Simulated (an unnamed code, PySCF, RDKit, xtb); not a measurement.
**AlBH2ClO−: a search for the lowest isomer**

Given the formula AlBH2ClO− (charge -1) and nothing else, which arrangement of the atoms is the most stable in the gas at 1000 K, and what are its properties?

The funnel: GFN2-xTB relaxations, single points with a density functional, relaxations at PBE0-D3(BJ)/def2-SVPD, harmonic vibrations, and a last energy at a higher level. All values are calculated.

8 further runs of the same task are left out: 8 set aside as unsound or not needed.

## (1) Drawing up candidates

A program enumerates the bonding patterns with one Lewis structure each (two rings at most, one unusual centre or charged pair), with their diastereomers. O–O, O–halogen and N–halogen bonds and N–N–N chains are not drawn. That gives 22 candidates.

c141 [B][Al@H-]([OH])[Cl] (triplet); c204 O[B@H-]([Al])Cl (triplet); c242 [O-][B]([AlH2])Cl; c267 [O-][AlH][BH]Cl; c273 [Al][O][BH2-]Cl (triplet); c339 [Al][O][BH2-]Cl; c366 [O-][AlH2-][B+]Cl; c382 Cl[B@@H-]1[O][AlH]1; c389 [O-][BH][AlH][Cl]; c399 O=[B][AlH2-][Cl]; c435 [Cl][Al@@H-]1[BH][O]1; c456 [Cl][Al]1[BH2-][O]1; c497 Cl[B]1[O][AlH2-]1; c502 O[B@H-]([Al])Cl; c513 [BH+][Al@H-]([O-])[Cl]; c569 [O-][Al+][BH2-]Cl; c604 [B][O][AlH2-][Cl]; c617 [B][Al@H-]([OH])[Cl]; c635 [O-][B@H-]([AlH+])Cl; c664 [B][O][AlH2-][Cl] (triplet); c792 [O-][BH2-][Al+][Cl]; c918 [BH2][Al]([O-])[Cl].

Candidates are built by distance geometry, with a force field where one applies, in up to four conformers (letters a to d). 15 starts with atoms placed at random are added, to find patterns that the rules miss.

## (2) Search with GFN2-xTB

All 45 starts are relaxed the same way. One of them, c468 (atoms placed at random), in full:

File start.xyz:

```xyz
6
c468
Al     1.253800     0.479420    -0.861970
B     -0.735550     0.847480    -0.619370
Cl     0.224760    -2.120820    -0.121960
O     -1.034060     1.764180     0.244690
H      0.443830    -0.500020     0.798050
H     -0.117260    -1.581600     1.127500
```

Run with:

```sh
$ xtb start.xyz --gfn 2 --opt --chrg -1
```

The program printed, cut to the lines that bear on the results:

```text
* xtb version 6.7.1
[...]
          :  # basis functions                  30          :
[...]
          :  # electrons                        22          :
[...]
          :  Hamiltonian                  GFN2-xTB          :
[...]
          :  net charge                         -1          :
          :  unpaired electrons                  0          :
[...]
   *** convergence criteria satisfied after 20 iterations ***
[...]
   *** GEOMETRY OPTIMIZATION CONVERGED AFTER 57 ITERATIONS ***
[...]
   *** convergence criteria satisfied after 3 iterations ***
[...]
         ::                     SUMMARY                     ::
         :::::::::::::::::::::::::::::::::::::::::::::::::::::
         :: total energy             -12.240231130289 Eh    ::
         :: gradient norm              0.000341219243 Eh/a0 ::
         :: HOMO-LUMO gap              2.631144644827 eV    ::
         ::.................................................::
         :: SCC energy               -12.293816588991 Eh    ::
         :: -> isotropic ES            0.178902287726 Eh    ::
         :: -> anisotropic ES          0.005996103862 Eh    ::
         :: -> anisotropic XC         -0.002445570913 Eh    ::
         :: -> dispersion             -0.004324300991 Eh    ::
         :: repulsion energy           0.053585458702 Eh    ::
         :: add. restraining           0.000000000000 Eh    ::
         :: total charge              -1.000000000000 e     ::
         :::::::::::::::::::::::::::::::::::::::::::::::::::::
[...]
        11        2.0000           -0.1439800              -3.9179 (HOMO)
        12                         -0.0472872              -1.2867 (LUMO)
[...]
     #   Z          covCN         q      C6AA      α(0)
     1  13          2.474     0.257    98.997    20.510
     2   5          2.573     0.295    17.801     7.202
     3  17          0.768    -0.378   111.219    16.132
     4   8          0.790    -0.590    25.908     6.822
     5   1          0.829    -0.362    37.342     9.585
     6   1          0.908    -0.222    12.629     5.559
[...]
     #   Z sym  total        # sym  WBO       # sym  WBO       # sym  WBO
 ---------------------------------------------------------------------------
     1  13      2.927 --     3      1.084     5      0.816     2      0.739
                             4      0.205
     2   5      3.479 --     4      1.830     6      0.840     1      0.739
     3  17      1.134 --     1      1.084
     4   8      2.063 --     2      1.830     1      0.205
     5   1      0.869 --     1      0.816
     6   1      0.951 --     2      0.840
 ---------------------------------------------------------------------------
[...]
molecular dipole:
                 x           y           z       tot (Debye)
 q only:       -0.085       0.454       0.650
   full:       -0.158       0.574       1.063       3.097
molecular quadrupole (traceless):
[...]
          | TOTAL ENERGY              -12.240231130289 Eh   |
          | GRADIENT NORM               0.000341219243 Eh/α |
          | HOMO-LUMO GAP               2.631144644827 eV   |
           -------------------------------------------------
[...]
```

## (3) What the search left

42 of the 45 relaxations converged; 12 ended on a minimum already found. 30 distinct structures remain, the lowest 22 here:

| label | start | SMILES after | spin | energy (kcal/mol) | note |
| --- | --- | --- | --- | --- | --- |
| c693 | random and drawn | O=[B][AlH2-][Cl] | singlet | 0.0 |  |
| c604b | drawn and random | [B][O][AlH2-][Cl] | singlet | 0.3 |  |
| c623 | random | B/[O+]=[Al-2]/[Cl] | singlet | 18.4 |  |
| c792a | drawn | B[O+]=[Al-2][Cl] | singlet | 19.0 | bonds changed |
| c339b | drawn | [Al][O][BH2-]Cl | singlet | 25.4 |  |
| c435a | drawn | [Cl][Al@@H-]1[BH][O]1 | singlet | 33.8 |  |
| c456a | drawn | [Cl][Al]1[BH2-][O]1 | singlet | 37.2 |  |
| c068 | random and drawn | [O][Al][BH2][Cl] ‡ | singlet | 39.7 |  |
| c468 | random | [O-][BH][AlH][Cl] | singlet | 40.1 |  |
| c389a | drawn | [O-][BH][AlH][Cl] | singlet | 40.1 |  |
| c497a | drawn | Cl[B]1[O][AlH2-]1 | singlet | 43.8 |  |
| c918a | drawn | [BH2][Al]([O])[Cl] ‡ | singlet | 43.9 |  |
| c635a | drawn | [AlH][O][BH][Cl] ‡ | singlet | 47.1 | bonds changed |
| c457 | random | [H]/B=[O+]\[AlH-2][Cl] | singlet | 54.7 |  |
| c382a | drawn | Cl[B@@H-]1[O][AlH]1 | singlet | 58.2 |  |
| c267a | drawn | [O][AlH][BH][Cl] ‡ | singlet | 60.2 |  |
| c664b | drawn | [Cl][AlH2]1[B][O]1 ‡ | triplet | 93.8 | bonds changed |
| c664a | drawn | [Cl][AlH2]1[B][O]1 ‡ | triplet | 96.5 | bonds changed |
| c426 | random | [OH][AlH][B][Cl] ‡ | singlet | 111.7 |  |
| c895 | random | [B]1[OH][AlH]1.[Cl] ‡ | singlet | 121.2 | fell apart |
| c502a | drawn | [Cl][BH]1[OH][Al]1 ‡ | singlet | 122.7 | bonds changed |
| c474 | random | [Al][Cl].[B][OH].[H] ‡ | singlet | 125.4 | fell apart |

‡ marks the bonded skeleton alone, with all bonds drawn single: no Lewis structure was assigned that passes a check against the bond lengths.

GFN2-xTB has no spin polarisation, so it can't rank spin states and is rough for open shells.

## (4) Screening with a density functional

A choice of the minima (the low ones first, few conformers of a pattern, up to a cap) and the lowest that fell apart get a single point at r2SCAN-D4/def2-SVPD on the tight-binding geometry, and one at HF/STO-3G for comparison. The lowest singlets are also tried as triplets at the same geometry (label ending in t). The first, c693:

File input.yaml:

```yaml
crystal:
  periodic: [false, false, false]
  atoms:
    - symbol: Al
      position_ang: [-0.441190, 0.732639, -0.037498]
    - symbol: B
      position_ang: [0.620732, -0.541037, -1.362675]
    - symbol: Cl
      position_ang: [-2.065852, 1.639802, -1.006728]
    - symbol: O
      position_ang: [1.313912, -1.292736, -2.002308]
    - symbol: H
      position_ang: [0.484722, 1.944319, 0.512866]
    - symbol: H
      position_ang: [-1.068745, -0.081267, 1.216613]
basis:
  gaussian:
    orbitals: def2-SVPD
total_charge: -1
magnetization:
  spin_polarized: false
hamiltonian:
  xc: {name: r2SCAN}
  dispersion: d4
scf:
  lower_state_search: off
```

Run with:

```sh
$ dft run input.yaml --threads 2 --pin off --max-ram 4350MiB --events-out events.jsonl --progress --plain --runs-dir runs
```

The program printed, cut to the lines that bear on the results:

```text
Warning: RAYON_NUM_THREADS=2 ignored (pool sized by the plan → 2); use --threads N
Functional definition: r2SCAN
  name "r2SCAN"
[...]
977 factors; their error is unknown
[...]
mean field -21869.83057956 eV, -803.7014498953 hartree, gradient 1.9e-6 eV, S^2 0.000000; 0 other end points of the search recorded, 0 dependent functions left out
reference -21869.83059695 eV, -803.7014505344 hartree; 23, 23 occupied and 87, 87 virtual orbitals, 977 factors
Total energy: -21869.86533803 eV, -803.7027272454 hartree
Checks for a lower state left out: stability, starts, cluster_reference, orbital_swaps, neighbouring_geometries, increment
```

Wall time 1.6 s (2 threads of Arm Neoverse V2, shared host).

Relative energies in kcal/mol, each column from its lowest structure that stays in one piece:

```csv
label,SMILES,spin,GFN2-xTB,HF/STO-3G,r2SCAN-D4/def2-SVPD
c693,O=[B][AlH2-][Cl],singlet,0.0,0.0,0.0
c623,B/[O+]=[Al-2]/[Cl],singlet,18.4,25.2,1.9
c604b,[B][O][AlH2-][Cl],singlet,0.3,10.6,7.7
c339b,[Al][O][BH2-]Cl,singlet,25.4,46.5,17.6
c792a,B[O+]=[Al-2][Cl],singlet,19.0,83.9,32.3
c623t,B/[O+]=[Al-2]/[Cl],triplet,–,–,44.6
c604bt,[B][O][AlH2-][Cl],triplet,–,–,84.9
c895,[B]1[OH][AlH]1.[Cl] ‡,singlet,121.2,177.3,110.3
c693t,O=[B][AlH2-][Cl],triplet,–,–,116.8
```

‡ marks the bonded skeleton alone, with all bonds drawn single: no Lewis structure was assigned that passes a check against the bond lengths.

## (5) Third filter: density-functional geometries

4 candidates are relaxed at PBE0-D3(BJ)/def2-SVPD (chosen among the lowest in one piece). The first, c693:

Changes to input.yaml since step 4:

```diff
@@ -21,6 +21,9 @@
   spin_polarized: false
+  initial_magnetization: 0
 hamiltonian:
-  xc: {name: r2SCAN}
-  dispersion: d4
+  xc: pbe0
+  dispersion: d3bj
 scf:
-  lower_state_search: off
+  lower_state_search: "off"
+relax:
+  f_tol: 0.003
```

Run with:

```sh
$ dft run input.yaml --threads 2 --pin off --max-ram 4350MiB --events-out events.jsonl --progress --plain --runs-dir runs
```

The program printed:

```text
Warning: RAYON_NUM_THREADS=2 ignored (pool sized by the plan → 2); use --threads N
The last accepted step is kept in runs//last_step.txt (removed where the run ends without a failure and the disk answers)
Functional definition: PBE0
  name "PBE0"
  parameter a = 0.25
  parameter kappa = 0.804
  parameter beta = 0.06672455060314922
  exchange = (1 - a)*pbe_x(kappa = kappa, mu = beta*pi^2/3) + a*exact_x
  correlation = pbe_c(beta = beta)
these checks for a lower state are left out or cut short: stability, starts, cluster_reference, orbital_swaps, neighbouring_geometries, increment
1112 factors; integrals over basis functions are off by at most 2.8e-4 eV
mean field evaluation 1: about -21860.8397 eV, gradient 2.6e1 eV
mean field evaluation 2: about -21856.3634 eV, gradient 5.6e1 eV
mean field evaluation 4: about -21862.3597 eV, gradient 1.1e0 eV
mean field evaluation 8: about -21862.3872 eV, gradient 3.1e-2 eV
mean field -21862.38719673 eV, -803.4279106215 hartree, gradient 4.6e-6 eV, S^2 0.000000; 0 other end points of the search recorded, 0 dependent functions left out
the calculation of the forces begins
reference -21862.38723569 eV, -803.4279120533 hartree; 23, 23 occupied and 87, 87 virtual orbitals, 1112 factors
relax step   1: F+E_penalty+E_count = -21862.49784353 eV  Δ(F+E_penalty+E_count) = +0.000e0 eV  max|allowed force component| = 1.478e0 eV/Å  Δτ_max = 0.0000 Å  (13 SCF iters, accepted)
these checks for a lower state are left out or cut short: stability, starts, cluster_reference, orbital_swaps, neighbouring_geometries, increment
1112 factors; integrals over basis functions are off by at most 2.6e-4 eV
mean field evaluation 16: about -21862.4279 eV, gradient 1.4e1 eV
mean field -21862.53319163 eV, -803.4332758351 hartree, gradient 2.2e-6 eV, S^2 0.000000; 0 other end points of the search recorded, 0 dependent functions left out
the calculation of the forces begins
reference -21862.53323077 eV, -803.4332772737 hartree; 23, 23 occupied and 87, 87 virtual orbitals, 1112 factors
relax step   2: F+E_penalty+E_count = -21862.64229618 eV  Δ(F+E_penalty+E_count) = -1.445e-1 eV  max|allowed force component| = 5.213e-1 eV/Å  Δτ_max = 0.1454 Å  (19 SCF iters, accepted)
these checks for a lower state are left out or cut short: stability, starts, cluster_reference, orbital_swaps, neighbouring_geometries, increment
1112 factors; integrals over basis functions are off by at most 2.6e-4 eV
mean field -21862.56045694 eV, -803.4342778168 hartree, gradient 1.8e-6 eV, S^2 0.000000; 0 other end points of the search recorded, 0 dependent functions left out
the calculation of the forces begins
reference -21862.56049614 eV, -803.4342792574 hartree; 23, 23 occupied and 87, 87 virtual orbitals, 1112 factors
relax step   3: F+E_penalty+E_count = -21862.66919665 eV  Δ(F+E_penalty+E_count) = -2.690e-2 eV  max|allowed force component| = 1.965e-1 eV/Å  Δτ_max = 0.0512 Å  (21 SCF iters, accepted)
[... 6 lines left out ...]
relax step   4: F+E_penalty+E_count = -21862.67361121 eV  Δ(F+E_penalty+E_count) = -4.415e-3 eV  max|allowed force component| = 1.197e-1 eV/Å  Δτ_max = 0.0268 Å  (21 SCF iters, accepted)
[... 5 lines left out ...]
relax step   5: F+E_penalty+E_count = -21862.67451755 eV  Δ(F+E_penalty+E_count) = -9.063e-4 eV  max|allowed force component| = 2.239e-2 eV/Å  Δτ_max = 0.0190 Å  (21 SCF iters, accepted)
[... 5 lines left out ...]
relax step   6: F+E_penalty+E_count = -21862.67466574 eV  Δ(F+E_penalty+E_count) = -1.482e-4 eV  max|allowed force component| = 2.100e-2 eV/Å  Δτ_max = 0.0284 Å  (21 SCF iters, accepted)
[... 5 lines left out ...]
relax step   7: F+E_penalty+E_count = -21862.67408773 eV  Δ(F+E_penalty+E_count) = +5.780e-4 eV  max|allowed force component| = 7.035e-2 eV/Å  Δτ_max = 0.0156 Å  (21 SCF iters, rejected (line search))
these checks for a lower state are left out or cut short: stability, starts, cluster_reference, orbital_swaps, neighbouring_geometries, increment
1112 factors; integrals over basis functions are off by at most 2.4e-4 eV
mean field evaluation 64: about -21862.5657 eV, gradient 1.7e-6 eV
mean field -21862.56566223 eV, -803.4344691077 hartree, gradient 1.7e-6 eV, S^2 0.000000; 0 other end points of the search recorded, 0 dependent functions left out
the calculation of the forces begins
reference -21862.56570147 eV, -803.4344705498 hartree; 23, 23 occupied and 87, 87 virtual orbitals, 1112 factors
relax step   8: F+E_penalty+E_count = -21862.67479132 eV  Δ(F+E_penalty+E_count) = -1.256e-4 eV  max|allowed force component| = 1.205e-3 eV/Å  Δτ_max = 0.0078 Å  (22 SCF iters, accepted)
Total energy: -21862.67483056 eV, -803.4384809698 hartree
Atom 0 at    -0.434272     0.756221     0.045881 Å, force    -0.000671     0.000894     0.001030 eV/Å
Atom 1 at     0.639866    -0.539373    -1.316624 Å, force     0.000685    -0.000235     0.000825 eV/Å
Atom 2 at    -2.118430     1.635071    -1.138307 Å, force    -0.000979     0.000715    -0.000069 eV/Å
Atom 3 at     1.266060    -1.275975    -2.057074 Å, force     0.000198    -0.000205    -0.000148 eV/Å
Atom 4 at     0.540118     1.950829     0.532927 Å, force    -0.000083    -0.001205    -0.000605 eV/Å
Atom 5 at    -1.049763    -0.125053     1.253467 Å, force     0.000850     0.000035    -0.001033 eV/Å
Dipole moment:    -0.236473     0.169670    -0.032956 e Å
Checks for a lower state left out: stability, starts, cluster_reference, orbital_swaps, neighbouring_geometries, increment
```

It took 14 s on 2 threads of Arm Neoverse V2, shared host.

Energy change by step (eV): 0.0000, -0.1445, -0.1714, -0.1758, -0.1767, -0.1768, -0.1762, -0.1769.

After the run. Bond lengths: Al1–B2 2.165 Å, Al1–Cl3 2.239 Å, B2–O4 1.218 Å, Al1–H5 1.617 Å, Al1–H6 1.617 Å. Angles: Al1–B2–O4 178.4°, B2–Al1–Cl3 106.0°, B2–Al1–H5 109.4°, B2–Al1–H6 109.4°, Cl3–Al1–H5 108.8°, Cl3–Al1–H6 108.8°, H5–Al1–H6 114.0°.

## (6) The relaxed candidates

```
label     spin  r2SCAN-D4/def2-SVPD (kcal/mol)  PBE0-D3(BJ)/def2-SVPD, relaxed (kcal/mol)  time
 c693  singlet                             0.0                                        0.0  14 s
 c623  singlet                             1.9                                        2.6  13 s
c604b  singlet                             7.7                                        8.3  14 s
c339b  singlet                            17.6                                       17.1  21 s
```

c693: Bond lengths: Al1–B2 2.165 Å, Al1–Cl3 2.239 Å, B2–O4 1.218 Å, Al1–H5 1.617 Å, Al1–H6 1.617 Å. Angles: Al1–B2–O4 178.4°, B2–Al1–Cl3 106.0°, B2–Al1–H5 109.4°, B2–Al1–H6 109.4°, Cl3–Al1–H5 108.8°, Cl3–Al1–H6 108.8°, H5–Al1–H6 114.0°.

c623: Bond lengths: Al1–Cl3 2.322 Å, Al1–O4 1.806 Å, B2–O4 1.311 Å, B2–H5 1.230 Å, B2–H6 1.230 Å. Angles: Cl3–Al1–O4 96.4°, Al1–O4–B2 176.6°, O4–B2–H5 121.4°, O4–B2–H6 121.4°, H5–B2–H6 117.1°.

c604b: Bond lengths: Al1–Cl3 2.217 Å, Al1–O4 1.834 Å, B2–O4 1.254 Å, Al1–H5 1.606 Å, Al1–H6 1.606 Å. Angles: Cl3–Al1–O4 105.5°, Al1–O4–B2 178.3°, Cl3–Al1–H5 109.4°, Cl3–Al1–H6 109.4°, O4–Al1–H5 107.4°, O4–Al1–H6 107.4°, H5–Al1–H6 117.1°.

c339b: Bond lengths: B2–Cl3 2.007 Å, Al1–O4 1.672 Å, B2–O4 1.436 Å, B2–H5 1.231 Å, B2–H6 1.231 Å. Angles: Cl3–B2–O4 107.9°, Al1–O4–B2 167.0°, Cl3–B2–H5 104.1°, Cl3–B2–H6 104.1°, O4–B2–H5 113.2°, O4–B2–H6 113.2°, H5–B2–H6 113.3°.

## (7) Harmonic analysis of the finalists

The lowest few in one piece go on as finalists (c339b drops out). Harmonic vibrations at PBE0-D3(BJ)/def2-SVPD test each finalist and give the zero-point energy and the thermal terms. The first, c693:

File input.yaml:

```yaml
crystal:
  periodic: [false, false, false]
  atoms:
    - {symbol: Al, position_ang: [-0.434272, 0.756221, 0.045881]}
    - {symbol: B, position_ang: [0.639866, -0.539373, -1.316624]}
    - {symbol: Cl, position_ang: [-2.118430, 1.635071, -1.138307]}
    - {symbol: O, position_ang: [1.266060, -1.275975, -2.057074]}
    - {symbol: H, position_ang: [0.540118, 1.950829, 0.532927]}
    - {symbol: H, position_ang: [-1.049763, -0.125053, 1.253467]}
basis:
  gaussian:
    orbitals: def2-SVPD
hamiltonian:
  xc: pbe0
  dispersion: d3bj
phonons: {}
scf:
  lower_state_search: "off"
total_charge: -1
```

Run with:

```sh
$ dft run input.yaml --threads 2 --pin off --max-ram 4350MiB --events-out events.jsonl --progress --plain --runs-dir runs
```

The program printed, cut to the lines that bear on the results:

```text
Warning: RAYON_NUM_THREADS=2 ignored (pool sized by the plan → 2); use --threads N
[... 2 set-up lines as earlier in the session ...]
[...]
1111 factors; integrals over basis functions are off by at most 2.6e-4 eV
[...]
mean field -21862.56566184 eV, -803.4344690933 hartree, gradient 7.3e-6 eV, S^2 0.000000; 0 other end points of the search recorded, 0 dependent functions left out
[...]
reference -21862.56570107 eV, -803.4344705351 hartree; 23, 23 occupied and 87, 87 virtual orbitals, 1111 factors
[...]
1111 factors; integrals over basis functions are off by at most 2.6e-4 eV
mean field -21862.56560977 eV, -803.4344671799 hartree, gradient 9.6e-7 eV, S^2 0.000000; 0 other end points of the search recorded, 0 dependent functions left out
[...]
reference -21862.56564900 eV, -803.4344686214 hartree; 23, 23 occupied and 87, 87 virtual orbitals, 1111 factors
[...]
reference -21862.56567026 eV, -803.4344694028 hartree; 23, 23 occupied and 87, 87 virtual orbitals, 1111 factors
Total energy: -21862.67483015 eV, -803.4384809549 hartree
Atom 0 at    -0.434272     0.756221     0.045881 Å, force    -0.000691     0.000896     0.001010 eV/Å
Atom 1 at     0.639866    -0.539373    -1.316624 Å, force     0.000708    -0.000274     0.000757 eV/Å
Atom 2 at    -2.118430     1.635071    -1.138307 Å, force    -0.000974     0.000719    -0.000043 eV/Å
Atom 3 at     1.266060    -1.275975    -2.057074 Å, force     0.000183    -0.000171    -0.000081 eV/Å
Atom 4 at     0.540118     1.950829     0.532927 Å, force    -0.000081    -0.001208    -0.000605 eV/Å
Atom 5 at    -1.049763    -0.125053     1.253467 Å, force     0.000855     0.000037    -0.001037 eV/Å
Dipole moment:    -0.236473     0.169670    -0.032957 e Å
Vibrations: 92.98 232.23 321.71 401.49 421.09 487.25 545.42 691.78 760.87 1791.92 1816.62 1925.50 cm⁻¹, zero-point energy 0.588233 eV
Checks for a lower state left out: stability, starts, cluster_reference, orbital_swaps, neighbouring_geometries, increment
```

Run time: 49 s. Hardware: 2 threads of Arm Neoverse V2, shared host.

## (8) Thermal terms of the finalists

At 1000 K and 1 atm, ideal gas, rigid rotor and harmonic oscillator:

| label | SMILES | spin | point group | lowest mode (cm⁻¹) | zero-point (kcal/mol) | G − E (kcal/mol) |
| --- | --- | --- | --- | --- | --- | --- |
| c693 | O=[B][AlH2-][Cl] | singlet | Cs | 93 | 13.6 | -71.0 |
| c623 | B/[O+]=[Al-2]/[Cl] | singlet | Cs | 78 | 15.7 | -71.0 |
| c604b | [B][O][AlH2-][Cl] | singlet | Cs | 104 | 13.4 | -71.3 |

## (9) Last filter: a higher level

Single points at CCSD(T)/def2-SVPD + MP2/def2-TZVPPD - MP2/def2-SVPD on the refined geometries decide the order.

c693, CCSD(T)/def2-SVPD:

Changes to input.yaml since step 7:

```diff
@@ -1 +1,3 @@
+basis:
+  gaussian: {orbitals: def2-SVPD}
 crystal:
@@ -9,11 +11,3 @@
     - {symbol: H, position_ang: [-1.049763, -0.125053, 1.253467]}
-basis:
-  gaussian:
-    orbitals: def2-SVPD
-hamiltonian:
-  xc: pbe0
-  dispersion: d3bj
-phonons: {}
-scf:
-  lower_state_search: "off"
 total_charge: -1
+correlation: {method: ccsd_t, frozen_orbitals: {O: 1, Al: 5, B: 1, Cl: 5, H: 0}}
```

Run with:

```sh
$ dft run input.yaml --threads 2 --pin off --max-ram 4350MiB --events-out events.jsonl --progress --plain --runs-dir runs
```

The program printed, cut to the lines that bear on the results:

```text
Warning: RAYON_NUM_THREADS=2 ignored (pool sized by the plan → 2); use --threads N
Functional definition: HF
  name "HF"
[...]
1035 factors; integrals over basis functions are off by at most 8.9e-4 eV
[...]
mean field -21824.36804625 eV, -802.0307326117 hartree, gradient 5.2e-6 eV, S^2 0.000000; 0 other end points of the search recorded, 0 dependent functions left out
12 core orbitals not correlated: weight in the atoms' cores, before any rotation towards them, 1.000 or more for the frozen orbitals, at most 0.000 for the correlated occupied ones
reference -21824.36804625 eV, -802.0307326117 hartree; 11, 11 occupied and 87, 87 virtual orbitals, 1035 factors
second order -13.56380683 eV of doubles, -0.00000000 eV of singles
cycle   1  -13.93499379 eV  change   -3.7e-1 eV  update   1.1e-1
[...]
cycle   9  -14.47309583 eV  change   -9.9e-6 eV  update   1.7e-5
perturbative correction -0.47223941 eV, -0.0173544783 hartree
Total energy: -21839.31338149 eV, -802.5799635515 hartree
```

Wall time 5.4 s (2 threads of Arm Neoverse V2, shared host).

[end of part 1 of 2]
